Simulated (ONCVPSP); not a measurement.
**An ONCV potential for K, from input to tests**

Do these settings give a usable potential? It is generated, then checked for transferability, scattering, ghosts and hardness.

Program: ONCVPSP 4.0.1.1 (patched build). Reference atom: PBEsol, scalar-relativistic, spherical and spin-unpolarised. All values are calculated.

## 1. The design

Typed settings, in words:

| Item | Value |
| --- | --- |
| element | potassium (K, Z = 19) |
| type | optimised norm-conserving Vanderbilt (ONCV) |
| frozen core | [Ne] |
| valence charge | 9 |
| reference configuration | 3s2 3p6 4s1 |
| partial waves | 3s+4s: rc 2.40 bohr, ncon 4, nbas 7, qcut 5.5 1/bohr, 2 projectors; 3p: rc 1.25 bohr, ncon 4, nbas 9, qcut 5.4 1/bohr, 3 projectors, debl 2.3 Ha; d scattering state at 0.46 Ha: rc 2.25 bohr, ncon 4, nbas 9, qcut 5.1 1/bohr, 2 projectors, debl 3.8 Ha |
| local potential | polynomial inside 0.90 bohr (lpopt 5, dvloc0 0 Ha) |
| core correction | Teter function, fcfact 2.25, rcfact 1.6 |

The nodes and maxima of the atom's own shells, from an earlier all-electron run, set the scale for the radii.

All-electron outer shells of the reference configuration (PBEsol, scalar-relativistic, ld1.x):

```tsv
shell	level (eV)	outermost node (bohr)	outermost maximum (bohr)
2p	-279.90	–	0.26
3s	-35.27	0.48	1.08
3p	-18.80	0.45	1.15
4s	-2.30	1.59	4.23
4p	-0.79	1.88	5.71
```

## 2. Generation

Input file K.dat:

```
# ATOM AND REFERENCE CONFIGURATION
# atsym  z   nc   nv     iexc    psfile
  K 19.00    3    3  -116133      upf
#
#   n    l    f
    1    0    2.00
    2    0    2.00
    2    1    6.00
    3    0    2.00
    3    1    6.00
    4    0    1.00
#
# PSEUDOPOTENTIAL AND OPTIMIZATION
# lmax
    2
#
#   l,   rc,      ep,       ncon, nbas, qcut
    0    2.40    0.00    4    7    5.50
    1    1.25    0.00    4    9    5.40
    2    2.25    0.46    4    9    5.10
#
# LOCAL POTENTIAL
# lloc, lpopt,  rc(5),   dvloc0
    4    5    0.90    0.00
#
# VANDERBILT-KLEINMAN-BYLANDER PROJECTORs
# l, nproj, debl
    0    2    1.60
    1    3    2.30
    2    2    3.80
#
# MODEL CORE CHARGE
# icmod, fcfact, rcfact
    3    2.25    1.60
#
# LOG DERIVATIVE ANALYSIS
# epsh1, epsh2, depsh
   -3.00    5.00    0.02
#
# OUTPUT GRID
# rlmax, drl
    6.00    0.01
#
# TEST CONFIGURATIONS
# ncnf
    4
# nvcnf
#   n    l    f
    3
    3    0    2.00
    3    1    6.00
    4    0    0.00
#
    3
    3    0    2.00
    3    1    6.00
    4    0    0.50
#
    4
    3    0    2.00
    3    1    6.00
    4    0    0.00
    4    1    1.00
#
    3
    3    0    2.00
    3    1    5.00
    4    0    1.00
#
```

The run is started by

```
$ oncvpsp.x < K.dat > K.out
```

The output, K.out (without the consistency checks and plot data):

```text
ONCVPSP  (Optimized Norm-Conservinng Vanderbilt PSeudopotential)
scalar-relativistic version 4.0.1.1, modified

#   n    l    f        energy (Ha)
    1    0    2.00    -1.2925528E+02
    2    0    2.00    -1.2967454E+01
    2    1    6.00    -1.0286205E+01
    3    0    2.00    -1.2960392E+00
    3    1    6.00    -6.9078327E-01
    4    0    1.00    -8.4573500E-02

Reference configufation results
  iterations    25
  all-electron total energy (Ha)   -6.01284626D+02

Begin loop to  construct optimized pseudo wave functions
and semi-local pseudopoentials for all angular momenta

Calculating optimized projector #   1

 for l=   0

    Fraction of norm inside rc  0.974176
    Optimizing pswf for qcut=   5.51 a_B^-1,  ecut=  15.15 Ha
    Residual kinetic energy error=  4.97D-08 Ha

    Energy error per electron        Cutoff
         Ha          eV             Ha
         0.01000     0.27211        3.33
         0.00100     0.02721        4.62
         0.00010     0.00272        8.47
         0.00001     0.00027       11.16

Calculating optimized projector #   2

 for l=   0

    Fraction of norm inside rc  0.049097
    Optimizing pswf for qcut=   5.51 a_B^-1,  ecut=  15.15 Ha
    Residual kinetic energy error=  1.95D-07 Ha

    Energy error per electron        Cutoff
         Ha          eV             Ha
         0.01000     0.27211        2.09
         0.00100     0.02721        3.51
         0.00010     0.00272        8.32
         0.00001     0.00027       11.70

   Wellstate for l =  1  n =  5
     eigenvalue =   1.6092
     asymptotic potential =   2.1092
     half-point radius =  3.8641

   Wellstate for l =  1  n =  5
     eigenvalue =   3.9092
     asymptotic potential =   4.4092
     half-point radius =  2.5354

Calculating optimized projector #   1

 for l=   1

    Fraction of norm inside rc  0.432896
    Optimizing pswf for qcut=   5.40 a_B^-1,  ecut=  14.58 Ha
    Residual kinetic energy error=  5.13D-04 Ha

    Energy error per electron        Cutoff
         Ha          eV             Ha
         0.01000     0.27211        8.43
         0.00100     0.02721       11.74
         0.00010     0.00272       96.80
         0.00001     0.00027      169.89

Calculating optimized projector #   2

 for l=   1

    Fraction of norm inside rc  0.070033
    Optimizing pswf for qcut=   5.40 a_B^-1,  ecut=  14.58 Ha
    Residual kinetic energy error=  2.12D-04 Ha

    Energy error per electron        Cutoff
         Ha          eV             Ha
         0.01000     0.27211        8.38
         0.00100     0.02721       11.48
         0.00010     0.00272       24.28
         0.00001     0.00027      178.44

Calculating optimized projector #   3

 for l=   1

    Fraction of norm inside rc  0.079157
    Optimizing pswf for qcut=   5.40 a_B^-1,  ecut=  14.58 Ha
    Residual kinetic energy error=  9.75D-04 Ha

    Energy error per electron        Cutoff
         Ha          eV             Ha
         0.01000     0.27211       10.95
         0.00100     0.02721       15.01
         0.00010     0.00272       98.99
         0.00001     0.00027      246.37

   Wellstate for l =  2  n =  4
     eigenvalue =   0.4600
     asymptotic potential =   0.9600
     half-point radius =  5.6615

   Wellstate for l =  2  n =  6
     eigenvalue =   4.2600
     asymptotic potential =   4.7600
     half-point radius =  3.6144

Calculating optimized projector #   1

 for l=   2

    Fraction of norm inside rc  0.267286
    Optimizing pswf for qcut=   5.10 a_B^-1,  ecut=  13.01 Ha
    Residual kinetic energy error=  5.45D-04 Ha

    Energy error per electron        Cutoff
         Ha          eV             Ha
         0.01000     0.27211        9.69
         0.00100     0.02721       12.26
         0.00010     0.00272       40.13
         0.00001     0.00027       62.60

Calculating optimized projector #   2

 for l=   2

    Fraction of norm inside rc  0.196410
    Optimizing pswf for qcut=   5.10 a_B^-1,  ecut=  13.01 Ha
    Residual kinetic energy error=  7.84D-02 Ha

    Energy error per electron        Cutoff
         Ha          eV             Ha
         0.01000     0.27211       37.57
         0.00100     0.02721       75.61
         0.00010     0.00272       88.65
         0.00001     0.00027      121.90

Construct Vanderbilt / Kleinmman-Bylander projectors

B matrix Hermiticity error, ll=   0
   1   2    3.8346E-05

  Orthonormal projector coefficients  8.1540E+00  7.4196E-01

B matrix Hermiticity error, ll=   1
   1   2   -1.4952E-04
   1   3   -3.7222E-04
   2   3   -1.0303E-04

  Orthonormal projector coefficients  7.4223E+01  6.5300E+00  1.1189E+00

B matrix Hermiticity error, ll=   2
   1   2   -4.4033E-05

  Orthonormal projector coefficients -1.0622E+01 -2.3682E+00

Model core correction analysis
  based on d2Exc/dn_idn_j

d2excae - all-electron derivatives

   -3.709627D-02   -3.273709D-02   -1.585987D-03
   -3.273766D-02   -3.069443D-02   -2.509229D-03
   -1.584698D-03   -2.507113D-03   -3.893790D-02

d2excps - pseudofunction derivatives with no core correction

   -4.390711D-02   -3.430409D-02   -1.986250D-03
   -3.430447D-02   -3.266032D-02   -2.563050D-03
   -1.985343D-03   -2.560941D-03   -3.895733D-02

rms 2nd derivative error    2.483044E-03

rmatch, rhocmatch    0.6705    7.3066

Teter function model core charge with specified parameters

d2excps - pseudofunction derivatives with core correction

   -3.542560D-02   -3.066419D-02   -1.578753D-03
   -3.066407D-02   -3.065402D-02   -2.391558D-03
   -1.577424D-03   -2.389427D-03   -3.893776D-02

rms 2nd derivative error    1.126316E-03

Pseudoatom total energy  -28.610515

Diagnostic tests using Vanderbilt-Kleinman-Bylander pseudopotentials
  1 or more projectors used as specified by nproj input data

   l    rcore       rmatch      e in        delta e   norm test  slope test

   0   2.4119016   2.4851321  -1.2960392   0.0000005   1.0000717   1.0000634
   0   2.4119016   2.4851321  -0.0845735   0.0000003   1.0000090   1.0000071

   1   1.2565497   1.2947013  -0.6907833  -0.0000063   1.0000639   1.0001040
   1   1.2565497   1.2947013   1.6092167   0.0000036   1.0002454   1.0002454
   1   1.2565497   1.2947013   3.9092167   0.0000280   1.0003531   1.0003531

   2   2.2583008   2.3268677   0.4600000   0.0000000   1.0000736   1.0000736
   2   2.2583008   2.3268677   4.2600000   0.0000069   0.9996203   0.9996203

 Testing for bound ghosts
   n   l    E NL Schr. Eq   E Basis Diag.   E Cutoff

   1   0       -1.296039       -1.296027     32.77
   2   0       -0.084573       -0.047497     32.77

   2   1       -0.690790       -0.681145    315.87

 Testing for highly-localized positive-energy ghosts
       l    <radius>/rc     E Basis Diag.   E Cutoff

       1        0.313886      217.119598    315.87  WARNING - GHOST(+)

       2        0.862220        3.678942     88.40  WARNING - GHOST(+)

Test configuration 0

   n   l     f        eae           eps        diff
   1   0  2.0000 -129.25527904
   2   0  2.0000  -12.96745370
   2   1  6.0000  -10.28620503
   3   0  2.0000   -1.29603918   -1.29603869    4.96D-07
   3   1  6.0000   -0.69078327   -0.69078956   -6.29D-06
   4   0  1.0000   -0.08457350   -0.08457320    2.97D-07

    Total energies and differences
      AE_ref= -6.01284626D+02  AE_tst= -6.01284626D+02  dif=  0.00D+00
      PS_ref= -2.86105147D+01  PS_tst= -2.86105147D+01  dif=  4.26D-14
      PSP excitation error= -4.26D-14

Test configuration 1

   n   l     f        eae           eps        diff
   1   0  2.0000 -129.48051461
   2   0  2.0000  -13.19228426
   2   1  6.0000  -10.51103545
   3   0  2.0000   -1.51914724   -1.51951863   -3.71D-04
   3   1  6.0000   -0.91246695   -0.91255904   -9.21D-05

    Total energies and differences
      AE_ref= -6.01284626D+02  AE_tst= -6.01129646D+02  dif=  1.55D-01
      PS_ref= -2.86105147D+01  PS_tst= -2.84555258D+01  dif=  1.55D-01
      PSP excitation error= -9.12D-06

Test configuration 2

   n   l     f        eae           eps        diff
   1   0  2.0000 -129.35943012
   2   0  2.0000  -13.07142395
   2   1  6.0000  -10.39018018
   3   0  2.0000   -1.39933317   -1.39946644   -1.33D-04
   3   1  6.0000   -0.79362445   -0.79365512   -3.07D-05
   4   0  0.5000   -0.15429955   -0.15430363   -4.08D-06

    Total energies and differences
      AE_ref= -6.01284626D+02  AE_tst= -6.01225063D+02  dif=  5.96D-02
      PS_ref= -2.86105147D+01  PS_tst= -2.85509497D+01  dif=  5.96D-02
      PSP excitation error= -1.99D-06

Test configuration 3

   n   l     f        eae           eps        diff
   1   0  2.0000 -129.31072195
   2   0  2.0000  -13.02299260
   2   1  6.0000  -10.34168397
   3   0  2.0000   -1.35123324   -1.35153939   -3.06D-04
   3   1  6.0000   -0.74512200   -0.74522312   -1.01D-04
   4   1  1.0000   -0.05021149   -0.05021224   -7.47D-07

    Total energies and differences
      AE_ref= -6.01284626D+02  AE_tst= -6.01228854D+02  dif=  5.58D-02
      PS_ref= -2.86105147D+01  PS_tst= -2.85547390D+01  dif=  5.58D-02
      PSP excitation error= -4.50D-06

Test configuration 4

   n   l     f        eae           eps        diff
   1   0  2.0000 -129.83398259
   2   0  2.0000  -13.52640298
   2   1  6.0000  -10.84766201
   3   0  2.0000   -1.77649495   -1.77946913   -2.97D-03
   3   1  5.0000   -1.15266803   -1.15111502    1.55D-03
   4   0  1.0000   -0.31557152   -0.31565225   -8.07D-05

    Total energies and differences
      AE_ref= -6.01284626D+02  AE_tst= -6.00369706D+02  dif=  9.15D-01
      PS_ref= -2.86105147D+01  PS_tst= -2.76961426D+01  dif=  9.14D-01
      PSP excitation error=  5.47D-04
```

Run time: 7.3 s. Hardware: 1 thread of Neoverse-N1, shared host.

Partial waves on a coarse radial grid (AE all-electron, PS pseudo):

| r (bohr) | 3p AE | 3p PS | 3s AE | 3s PS |
| --- | --- | --- | --- | --- |
| 0.120 | -0.3280 | 0.0256 | -0.0740 | 0.1628 |
| 0.240 | -0.4233 | 0.1007 | -0.4893 | 0.3198 |
| 0.360 | -0.2254 | 0.2146 | -0.3657 | 0.4653 |
| 0.480 | 0.0731 | 0.3509 | -0.0044 | 0.5942 |
| 0.600 | 0.3583 | 0.4964 | 0.3698 | 0.7025 |
| 0.720 | 0.5849 | 0.6326 | 0.6633 | 0.7867 |
| 0.840 | 0.7434 | 0.7451 | 0.8552 | 0.8451 |
| 0.960 | 0.8386 | 0.8305 | 0.9546 | 0.8771 |
| 1.080 | 0.8822 | 0.8796 | 0.9820 | 0.8835 |
| 1.200 | 0.8870 | 0.8869 | 0.9589 | 0.8667 |
| 1.320 | 0.8644 | 0.8643 | 0.9036 | 0.8301 |
| 1.440 | 0.8237 | 0.8236 | 0.8301 | 0.7780 |
| 1.560 | 0.7719 | 0.7718 | 0.7482 | 0.7151 |
| 1.680 | 0.7142 | 0.7142 | 0.6647 | 0.6458 |
| 1.800 | 0.6543 | 0.6543 | 0.5838 | 0.5744 |
| 1.920 | 0.5947 | 0.5947 | 0.5082 | 0.5042 |
| 2.040 | 0.5371 | 0.5371 | 0.4392 | 0.4378 |
| 2.160 | 0.4826 | 0.4826 | 0.3773 | 0.3770 |
| 2.280 | 0.4318 | 0.4318 | 0.3225 | 0.3225 |
| 2.400 | 0.3850 | 0.3850 | 0.2746 | 0.2745 |
| 2.520 | 0.3423 | 0.3423 | 0.2330 | 0.2329 |
| 2.640 | 0.3036 | 0.3036 | 0.1971 | 0.1971 |
| 2.760 | 0.2687 | 0.2687 | 0.1663 | 0.1663 |
| 2.880 | 0.2375 | 0.2375 | 0.1401 | 0.1401 |
| 3.000 | 0.2096 | 0.2096 | 0.1178 | 0.1178 |
| 3.120 | 0.1847 | 0.1847 | 0.0989 | 0.0989 |

Densities times 4π (e/bohr³); a dash where the program caps the true core:

| r (bohr) | pseudo valence | true core | model core |
| --- | --- | --- | --- |
| 0.120 | 4.052 | – | 15.8 |
| 0.360 | 5.558 | – | 11.47 |
| 0.600 | 6.915 | 14.9 | 5.918 |
| 0.840 | 6.787 | 1.293 | 2.06 |
| 1.080 | 5.338 | 0.1093 | 0.4319 |
| 1.320 | 3.369 | 0.009309 | 0.04027 |
| 1.560 | 1.89 | 0.000807 | 0.000245 |
| 1.800 | 0.9988 | 7.119e-05 | 0.0003445 |
| 2.040 | 0.5155 | 6.396e-06 | 3.116e-05 |
| 2.280 | 0.2675 | 6e-07 | 1.282e-05 |
| 2.520 | 0.1435 | 1e-07 | 5.539e-06 |
| 2.760 | 0.08178 | 0 | 6.072e-07 |
| 3.000 | 0.05059 | 0 | 1.153e-06 |

## 3. Transferability, from the output's test configurations

Energies count from the reference configuration 3s2 3p6 4s1; the error is all-electron less pseudo.

```csv
valence configuration,charge,ΔE all-electron (eV),error AE − PS (meV)
3s2 3p6 4s0,+1,4.217,-0.2
3s2 3p6 4s0.5,+0.5,1.621,-0.1
3s2 3p6 4s0 4p1,0,1.518,-0.1
3s2 3p5 4s1,+1,24.896,+15
```

## 4. Logarithmic derivatives

Taken from the files of the generation run. The phase is arctan(r·R′/R) of the radial function R, unwrapped, with energies in Ha. A pole is an energy at which the radial function vanishes at the test radius. The pseudo phase is shifted by a multiple of π to meet the all-electron one at the reference energy. Levels narrower than the energy grid can be missing from the poles. The last column is the largest difference on the grid between −0.5 and +0.5 Ha.

| channel | radius (bohr) | reference (Ha) | poles AE | poles PS | window around the reference with phases within 0.05 rad (Ha) | largest difference near zero (rad) |
| --- | --- | --- | --- | --- | --- | --- |
| s | 2.44 | -0.08 | -1.20, 2.42 | -1.20, 2.26, 3.67 | below 2.6 | 0.001 |
| p | 1.27 | -0.69 | 2.70 | 2.70 | the whole range | 0.000 |
| d | 2.29 | 0.46 | 0.61, 3.83 | 0.61, 3.36, 3.97 | 0.0 to 1.1 | 0.064 |

Phases (rad) along the scan:

| E (Ha) | d AE | d PS | s AE | s PS |
| --- | --- | --- | --- | --- |
| -2.98 | 1.355 | 1.354 | 1.340 | 1.340 |
| -2.54 | 1.333 | 1.332 | 1.304 | 1.304 |
| -2.10 | 1.304 | 1.302 | 1.239 | 1.239 |
| -1.66 | 1.261 | 1.257 | 1.017 | 1.017 |
| -1.22 | 1.191 | 1.185 | -1.532 | -1.532 |
| -0.78 | 1.050 | 1.037 | -1.850 | -1.850 |
| -0.34 | 0.598 | 0.554 | -2.075 | -2.075 |
| 0.10 | -0.930 | -0.951 | -2.645 | -2.645 |
| 0.54 | -1.522 | -1.522 | -3.863 | -3.865 |
| 0.98 | -1.784 | -1.812 | -4.367 | -4.371 |
| 1.42 | -2.231 | -2.561 | -4.544 | -4.549 |
| 1.86 | -3.712 | -4.162 | -4.636 | -4.645 |
| 2.30 | -4.357 | -4.496 | -4.698 | -4.718 |
| 2.74 | -4.537 | -4.614 | -4.751 | -4.821 |
| 3.18 | -4.627 | -4.686 | -4.806 | -7.311 |
| 3.62 | -4.687 | -4.769 | -4.882 | -7.843 |
| 4.06 | -4.738 | -7.875 | -5.028 | -7.929 |
| 4.50 | -4.791 | -7.929 | -5.540 | -8.017 |
| 4.94 | -4.863 | -7.975 | -7.105 | -8.184 |

## 5. Plane-wave cutoff and ghosts

Read off the output, the cutoffs (Ha) at which the residual kinetic energy of the hardest occupied pseudo-wave falls to 1 and 0.1 mHa per electron: 12 Ha and 97 Ha.

The program's own ghost test: no bound ghost flagged; GHOST(+) flagged for p at 5908.1 eV, d at 100.1 eV.

Cutoff (Ha) at which the first wave of each channel reaches a given error (Ha per electron):

| error | s | p | d |
| --- | --- | --- | --- |
| 1.0e-02 | 3.3 | 8.4 | 9.7 |
| 3.2e-03 | 3.9 | 9.9 | 11.0 |
| 1.0e-03 | 4.6 | 11.7 | 12.3 |
| 3.2e-04 | 5.7 | 29.5 | 16.1 |
| 1.0e-04 | 8.5 | 96.8 | 40.1 |
| 3.2e-05 | 10.2 | 155.1 | 57.6 |
| 1.0e-05 | 11.2 | 169.9 | 62.6 |

## 6. Summary of results

| quantity | value |
| --- | --- |
| cutoffs for 1 and 0.1 mHa per electron, occupied waves | 12 Ha and 97 Ha |
| bound ghosts | none found |
| GHOST(+) flags | p at 5908 eV, d at 100 eV |
| largest test error (AE − PS) | +15 meV, for 3s2 3p5 4s1 |
| largest phase difference near zero energy, channels read | 0.064 rad |
| rms error of d²Exc/dn², without and with the model core | 2.48 and 1.13 mHa |

**Reading.** The worst unpolarised test, 3s2 3p5 4s1, is off by 15 meV on 24.9 eV; by total energies transferability rates as good. It counts as soft on the atom at that tolerance, with 12 Ha needed at the looser tolerance. The tighter tolerance needs 97 Ha, and converged work needs a cutoff nearer that. At the looser tolerance the 3p wave is the slowest; 3s needs 5 Ha. No bound ghost shows below the valence levels. Of the channels read, d scatters worst near zero energy, by up to 0.06 rad. The program also flags highly localised states, GHOST(+) (p, d). These are tests on the free atom; a crystal test is still owed.
